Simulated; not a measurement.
# TiCl2: energy against volume

Aim, for TiCl2: follow the energy without spin against volume.

Program: an electronic-structure code. Level of theory: DFT r2SCAN, scalar-relativistic, plane waves, PAW. These are calculated values, not measurements.

6 further runs of the same task are left out: 5 that didn't finish, 1 set aside as unsound or not needed. Runs told in other sessions of the task aren't counted.

### 1 The system as given

The structure is tetragonal, space group P4_2/mnm (No. 136). The conventional cell has a = 5.864 Å, b = 5.864 Å, c = 3.908 Å, α = 90.00°, β = 90.00°, γ = 90.00°. Ti (site symmetry mmm) is surrounded by 6 Cl at 2.51 to 2.55 Å. Cl (site symmetry m2m) is surrounded by 3 Ti at 2.51 to 2.55 Å.

Structure file:

```cif
data_structure
_symmetry_space_group_name_H-M 'P 1'
_symmetry_Int_Tables_number 1
_cell_length_a 5.8637
_cell_length_b 5.8637
_cell_length_c 3.9084
_cell_angle_alpha 90.000
_cell_angle_beta 90.000
_cell_angle_gamma 90.000
_cell_volume 134.38
loop_
_atom_site_label
_atom_site_type_symbol
_atom_site_fract_x
_atom_site_fract_y
_atom_site_fract_z
_atom_site_occupancy
Ti1 Ti 0.00000 0.00000 0.00000 1
Ti2 Ti 0.50000 0.50000 0.50000 1
Cl1 Cl 0.30265 0.30265 0.00000 1
Cl2 Cl 0.69735 0.69735 0.00000 1
Cl3 Cl 0.80265 0.19735 0.50000 1
Cl4 Cl 0.19735 0.80265 0.50000 1
```

It is the result of an earlier relaxation at this level (volume 22.40 Å³/atom; gap on the mesh: 0.49 eV, site moments up to 1.5 μB).

This is a hypothetical structure, made by putting the elements on a prototype's sites.

### 2 V/V0 = 0.8, start: no spin polarisation

Contents of input.yaml:

```yaml
crystal:
  lattice:
    - [5.4434134268, 0.0, 0.0]
    - [0.0, 5.4434134268, 0.0]
    - [0.0, 0.0, 3.6281935574]
  atoms:
    - { symbol: Ti, position: [0.0, 0.0, 0.0] }
    - { symbol: Ti, position: [0.5, 0.5, 0.5] }
    - { symbol: Cl, position: [0.3026465161, 0.3026465161, 0.0] }
    - { symbol: Cl, position: [0.6973534839, 0.6973534839, 0.0] }
    - { symbol: Cl, position: [0.8026465161, 0.1973534839, 0.5] }
    - { symbol: Cl, position: [0.1973534839, 0.8026465161, 0.5] }
basis:
  ecutwfc: 500
kpoints:
  mp_grid: { grid: [6, 6, 10] }
hamiltonian:
  xc: r2scan
scf:
  occupations: { method: gaussian, width: 0.02 }
output:
  forces: true
  stress: true
  eigenvalues: true
```

On the command line:

```console
dft run input.yaml --threads 1 --pin off --max-ram 2560MiB --backend cpu --events-out ev --progress --plain --runs-dir out
```

The log of the run, shortened:

```text
Warning: RAYON_NUM_THREADS=1 ignored (pool sized by the plan → 1); use --threads N
[...]
Pseudopotentials: kind: paw
Pseudopotential: Ti, paw, valence charge 12, recommended cutoff 500 eV (meta_gga), Ti.paw
Pseudopotential: Cl, paw, valence charge 7, recommended cutoff 500 eV (meta_gga), Cl.paw
Functional definition: r2SCAN
[...]
Crystal: 6 atoms, lattice volume = 107.506 Å³
Basis set: ecut = 500 eV, 2717 PW (Γ), exchange–correlation on 160×160×108 points (64 copies of the dense FFT grid, shifted against one another)
Bands: 32, of which v1, the nominal top of the filled ones, is band 26 counted from 1 (25 counted from 0)
Symmetry: 16 space group operations
Space group: P42/mnm (ITA 136), of the structure as read, at distance tolerance 4.8e-5 Å
k-points: 60 of 360
[...]
SCF iter   1: F=—  HF=-9350.809911 eV  |F-HF|=—  |Δ(HF+E_count)|=         —  Δρ=9.92e-3  dr2=9.53e-2  dr2_τ=5.80e-2  ethr=1.77e-3  ⟨swp⟩=7.2  Hψ=8883  notcnv=0
[...]
SCF iter   8: F=-9350.968821 eV  HF=-9350.968821 eV  |F-HF|=1.56e-8  |Δ(HF+E_count)|=   9.11e-8  Δρ=4.47e-6  dr2=1.69e-8  dr2_τ=8.28e-10  ethr=1.92e-10  ⟨swp⟩=8.3  Hψ=7490  notcnv=0
[...]
SCF converged after 8 iterations
Free energy (F): -9350.968821 eV
[...]
E sigma→0 (E₀):  -9350.967839 eV
Entropy (-TS):   -0.001964 eV (-0.327 meV/atom)
Fermi energy:    10.578767 eV
[...]
--- Forces (eV/Å), atoms counted from 1 ---
  atom   1  Ti     0.00000000    -0.00000000     0.00000000
  atom   2  Ti    -0.00000000    -0.00000000    -0.00000000
  atom   3  Cl    -0.52416198    -0.52416198    -0.00000000
  atom   4  Cl     0.52416198     0.52416198     0.00000000
  atom   5  Cl    -0.52416198     0.52416198    -0.00000000
  atom   6  Cl     0.52416198    -0.52416198     0.00000000
[...]
--- Stress (GPa, compression-positive) ---
       15.879867       0.000000       0.000000
        0.000000      15.879867       0.000000
        0.000000       0.000000       7.521418
  P = ⅓ Tr σ = 13.0937 GPa (130.937 kbar)
--- Band table (eV; the first three rows and the last of 60) ---
[...]
```

Run time: 53 s. Hardware: 1 thread of Intel Xeon at 2.50GHz (Skylake/Cascade Lake), shared host; peak memory 0.67 GiB.

Result: -1558.4946 eV/atom at zero smearing, pressure 13.09 GPa, largest force 0.741 eV/Å and no gap on the mesh.

### 3 V/V0 = 0.86, start: no spin polarisation

Edit input.yaml of step 2 so:

```diff
@@ -2,5 +2,5 @@
   lattice:
-    - [5.4434134268, 0.0, 0.0]
-    - [0.0, 5.4434134268, 0.0]
-    - [0.0, 0.0, 3.6281935574]
+    - [5.5762316652, 0.0, 0.0]
+    - [0.0, 5.5762316652, 0.0]
+    - [0.0, 0.0, 3.7167207809]
   atoms:
@@ -24 +24,5 @@
   eigenvalues: true
+  write_density: true
+  write_potential: true
+  elf: true
+  volumetric_format: npy
```

On the command line:

```console
dft run input.yaml --threads 1 --pin off --max-ram 2560MiB --backend cpu --events-out ev --progress --plain --runs-dir out
```

The log of the run:

```text
Warning: RAYON_NUM_THREADS=1 ignored (pool sized by the plan → 1); use --threads N
Engine: dft, x86_64-unknown-linux-gnu
[... 4 set-up lines as earlier in the session ...]
  parameter k0 = 0.174
  parameter k1 = 0.065
  parameter a1 = 4.9479
  exchange = r2scan_x(k0 = k0, k1 = k1, a1 = a1)
  correlation = r2scan_c
Crystal: 6 atoms, lattice volume = 115.569 Å³
Basis set: ecut = 500 eV, 2937 PW (Γ), exchange–correlation on 180×180×120 points (64 copies of the dense FFT grid, shifted against one another)
Bands: 32, of which v1, the nominal top of the filled ones, is band 26 counted from 1 (25 counted from 0)
[... 1 set-up line as earlier in the session ...]
Space group: P42/mnm (ITA 136), of the structure as read, at distance tolerance 4.9e-5 Å
k-points: 60 of 360
Non-local potential: Ti, projectors of the file, l = 0: 3, l = 1: 2, l = 2: 3, l = 3: 1
Non-local potential: Cl, projectors of the file, l = 0: 2, l = 1: 2, l = 2: 2
PAW form: soft (Blöchl's): semilocal exchange-correlation on the pseudo side does not see the compensation charge
PAW frozen core: Ti, regenerated for the run's functional (the file was generated under x = pbe(κ = 0.804, μ = 0.2195149727645171), c = pbe(β = 0.06672455060314922))
PAW frozen core: Cl, regenerated for the run's functional (the file was generated under x = pbe(κ = 0.804, μ = 0.2195149727645171), c = pbe(β = 0.06672455060314922))
PAW one-centre angular grid: Ti, 590 points (default); XC on 160 Gauss nodes
PAW one-centre angular grid: Cl, 302 points (default); XC on 160 Gauss nodes
Initial density: superposition of atomic densities (neutral atoms: chi_scale 0, normalization atom), corrected by the library's trained network
Initial wavefunctions: pseudopotential atomic-orbital guess
Functional: x = r2scan, c = r2scan; τ floored in thin density (d = 2e-4 eV/Å³)
SCF iter   1: F=—  HF=-9351.286763 eV  |F-HF|=—  |Δ(HF+E_count)|=         —  Δρ=9.42e-3  dr2=9.09e-2  dr2_τ=4.87e-2  ethr=1.77e-3  ⟨swp⟩=7.0  Hψ=8806  notcnv=0
preconditioner: auto → LDOS  [metal: Δε(μ)=0.004 eV  Ē_g=9.746 eV  σ=0.020 eV  W_gap=0.11  n_scr=30 (ndim 8)  ℏωp=20.7 eV  f_vac=0.020  D(μ)=14.64/eV (n_scr^D=208)  β→1.0]
SCF iter   2: F=—  HF=-9351.426715 eV  |F-HF|=—  |Δ(HF+E_count)|=   1.40e-1  Δρ=4.80e-3  dr2=2.64e-2  dr2_τ=1.20e-3  ethr=1.75e-4  ⟨swp⟩=2.9  Hψ=4309  notcnv=0  defer=85
SCF iter   3: F=—  HF=-9351.424515 eV  |F-HF|=—  |Δ(HF+E_count)|=   2.20e-3  Δρ=3.03e-3  dr2=1.45e-2  dr2_τ=2.50e-4  ethr=5.08e-5  ⟨swp⟩=3.0  Hψ=3637  notcnv=0  defer=85
SCF iter   4: F=—  HF=-9351.421986 eV  |F-HF|=—  |Δ(HF+E_count)|=   2.53e-3  Δρ=1.77e-3  dr2=3.35e-3  dr2_τ=6.14e-5  ethr=2.79e-5  ⟨swp⟩=2.1  Hψ=2668  notcnv=0  defer=85
SCF iter   5: F=—  HF=-9351.421715 eV  |F-HF|=—  |Δ(HF+E_count)|=   2.72e-4  Δρ=7.27e-4  dr2=7.57e-4  dr2_τ=3.72e-5  ethr=6.45e-6  ⟨swp⟩=2.9  Hψ=3577  notcnv=0  defer=85
SCF iter   6: F=—  HF=-9351.421609 eV  |F-HF|=—  |Δ(HF+E_count)|=   1.05e-4  Δρ=2.11e-4  dr2=3.03e-5  dr2_τ=2.11e-6  ethr=1.46e-6  ⟨swp⟩=2.0  Hψ=2718  notcnv=0  defer=85
SCF iter   7: F=—  HF=-9351.421615 eV  |F-HF|=—  |Δ(HF+E_count)|=   5.87e-6  Δρ=6.09e-5  dr2=3.39e-6  dr2_τ=2.41e-7  ethr=5.83e-8  ⟨swp⟩=2.6  Hψ=3396  notcnv=0  defer=85
SCF iter   8: F=—  HF=-9351.421615 eV  |F-HF|=—  |Δ(HF+E_count)|=   2.17e-7  Δρ=2.29e-5  dr2=2.78e-7  dr2_τ=2.40e-8  ethr=6.53e-9  ⟨swp⟩=2.5  Hψ=3320  notcnv=0  defer=85
SCF iter   9: F=-9351.421616 eV  HF=-9351.421616 eV  |F-HF|=8.91e-9  |Δ(HF+E_count)|=   1.47e-7  Δρ=5.30e-6  dr2=1.17e-8  dr2_τ=1.41e-9  ethr=1.92e-10  ⟨swp⟩=12.6  Hψ=13197  notcnv=0
SCF 1 converged in 9 iterations: F = -9351.421616 eV  dr2 = 1.17e-8
SCF converged after 9 iterations
Free energy (F): -9351.421616 eV
Harris-Foulkes:  -9351.421616 eV  (|F-HF|=8.91e-9)
Internal energy: -9351.419216 eV  (E = F + TS)
E sigma→0 (E₀):  -9351.420416 eV
Entropy (-TS):   -0.002399 eV (-0.400 meV/atom)
Fermi energy:    9.604012 eV
--- Per-component energies (eV) ---
  E_band       = -476.831599
  E_kinetic    = 1199.954891
  E_local      = -3159.139126  (includes V_loc(G=0)·N_el)
  E_nonlocal   = 134.904247
  E_hartree    = 1227.506476
  E_xc         = -604.759465
  E_vxc        = -806.373522  (∫ρ·V_xc dr)
  E_paw        = -4783.250489  (= ΣΔE_a)
  E_vpaw       = -346.566304  (= ΣTr[D̂ρ^β])
  E_aug_tail   = 0.000326  (compensation charges beyond the density's cutoff)
  E_vtau       = 45.375003  (kinetic-family band-sum trace: ∫τ·v_τ [+ j·A + Jᵃ·Aᵃ] dr)
  E_ewald      = -3365.583535
  E_core_change = -1.052541  (= ΣΔE_core)
  E_smearing   = -0.002399  (= −TS)
  E_closure    = 0.000000  (closes the sum)
  Σ components = -9351.421616   (vs F -9351.421616, Δ=0.00e0)
--- Forces (eV/Å), atoms counted from 1 ---
  atom   1  Ti     0.00000000    -0.00000000     0.00000000
  atom   2  Ti     0.00000000     0.00000000     0.00000000
  atom   3  Cl    -0.39363856    -0.39363856     0.00000000
  atom   4  Cl     0.39363856     0.39363856     0.00000000
  atom   5  Cl    -0.39363856     0.39363856     0.00000000
  atom   6  Cl     0.39363856    -0.39363856     0.00000000
  max |Σ_I F_I| component: 1.11e-16 eV/Å
--- Stress (GPa, compression-positive) ---
        7.939299       0.000000       0.000000
        0.000000       7.939299       0.000000
        0.000000       0.000000       0.263414
  P = ⅓ Tr σ = 5.3807 GPa (53.807 kbar)
--- Band table (eV; the first three rows and the last of 60) ---
  k-point 0: bands = ["-50.5206", "-50.5193", "-25.8362", "-25.8362", "-25.8017", "-25.7966", "-25.7960", "-25.7960", "-10.0531", "-8.9469", "-8.8339", "-8.8339", "0.3815", "1.7397", "1.8382", "2.7608", "2.7608", "2.8591", "2.8591", "2.9469", "4.4763", "4.9023", "4.9023", "5.2113", "8.8629", "9.0708", "9.4790", "9.4790", "9.6426", "10.8270", "11.1894", "12.2427"]
  k-point 1: bands = ["-50.5203", "-50.5191", "-25.8355", "-25.8355", "-25.8072", "-25.8024", "-25.7951", "-25.7951", "-10.0014", "-8.9408", "-8.8376", "-8.8376", "0.4537", "1.8133", "1.8619", "2.5737", "2.5737", "2.7879", "3.0581", "3.0581", "4.2157", "4.7919", "4.7919", "5.1289", "9.0085", "9.2079", "9.5328", "9.5328", "9.6144", "10.9100", "11.1314", "12.0590"]
  k-point 2: bands = ["-50.5196", "-50.5186", "-25.8335", "-25.8335", "-25.8215", "-25.8175", "-25.7928", "-25.7928", "-9.8557", "-8.9339", "-8.8473", "-8.8473", "0.6587", "1.9141", "2.0308", "2.4095", "2.4095", "2.4276", "3.2577", "3.2577", "3.5981", "4.4998", "4.4998", "4.8783", "9.3248", "9.5130", "9.5767", "9.7007", "9.7007", "10.9616", "11.1155", "11.8430"]
  k-point 59: bands = ["-50.5175", "-50.5175", "-25.8577", "-25.8577", "-25.8291", "-25.8291", "-25.7866", "-25.7866", "-9.1119", "-9.1119", "-8.9397", "-8.9397", "0.9073", "0.9073", "1.4969", "1.4969", "2.8432", "2.8432", "3.2973", "3.2973", "4.1851", "4.1851", "4.6127", "4.6127", "9.6994", "9.6994", "9.7833", "9.7833", "10.1314", "10.1314", "11.6201", "11.6201"]
```

Run time: 82 s. Hardware: 1 thread of Intel Xeon at 2.50GHz (Skylake/Cascade Lake), shared host; peak memory 0.77 GiB.

Density in a lattice plane of the grid's cell (edges 5.58 and 5.58 Å, at 0.000 of the third edge), which holds Ti and Cl.

Values in e/Å³, 12 rows by 12 columns:
```
 6.07  2.91  0.33  0.08  0.04  0.02  0.05  0.13  0.25  0.29  0.38  2.67
 0.57  0.33  0.13  0.07  0.04  0.04  0.14  0.57  1.17  1.15  0.59  0.38
 0.10  0.08  0.07  0.05  0.03  0.07  0.32  1.39  1.30  1.69  1.15  0.29
 0.06  0.04  0.04  0.03  0.04  0.08  0.36  1.46  0.71  1.30  1.17  0.25
 0.03  0.02  0.04  0.07  0.08  0.10  0.23  0.80  1.46  1.39  0.57  0.13
 0.02  0.05  0.14  0.32  0.36  0.23  0.15  0.23  0.36  0.32  0.14  0.05
 0.03  0.13  0.57  1.39  1.46  0.80  0.23  0.10  0.08  0.07  0.04  0.02
 0.06  0.25  1.17  1.30  0.71  1.46  0.36  0.08  0.04  0.03  0.04  0.04
 0.10  0.29  1.15  1.69  1.30  1.39  0.32  0.07  0.03  0.05  0.07  0.08
 0.57  0.38  0.59  1.15  1.17  0.57  0.14  0.04  0.04  0.07  0.13  0.33
 6.07  2.67  0.38  0.29  0.25  0.13  0.05  0.02  0.04  0.08  0.33  2.91
10.22  6.07  0.57  0.10  0.06  0.03  0.02  0.03  0.06  0.10  0.57  6.07
```
Columns run along the first of these edges and rows up along the second, over one cell in 12 and 12 even steps from the bottom left corner. Atoms in the plane (fractional): Ti at (0.00, 0.00), Cl at (0.30, 0.30), Cl at (0.70, 0.70).

ELF in the same plane.

Ten even steps from '0' (0.00) to '9' (0.87):
```
247621000000013444211464
777421000000257888741246
443211000001589999985213
111110000003799999999621
000000000015899876899962
100000000015899742699973
100000000014799865799974
000000000012589999999863
000013443211257899998741
001367888642124688876310
014789999875211234431000
036899999998521000000000
147999756899741000000000
137999624799851000000000
026999867899851000000000
112699999999730000001111
431258999998510000011234
764214788875200000012477
246411244431000000012674
016620011000000011002661
```
Columns run along the first of these edges and rows up along the second, over one cell in 24 and 20 even steps from the bottom left corner. Atoms in the plane (fractional): Ti at (0.00, 0.00), Cl at (0.30, 0.30), Cl at (0.70, 0.70).

Both are smooth fields of the valence electrons: close to the nuclei they are not physical.

The highest ELF values outside the cores: 0.88 in the shell around Cl, 0.8 Å from Cl.

This run gives -1558.5701 eV/atom at zero smearing, pressure 5.38 GPa, largest force 0.557 eV/Å and no gap on the mesh.

(Part 1 of 2 ends here.)
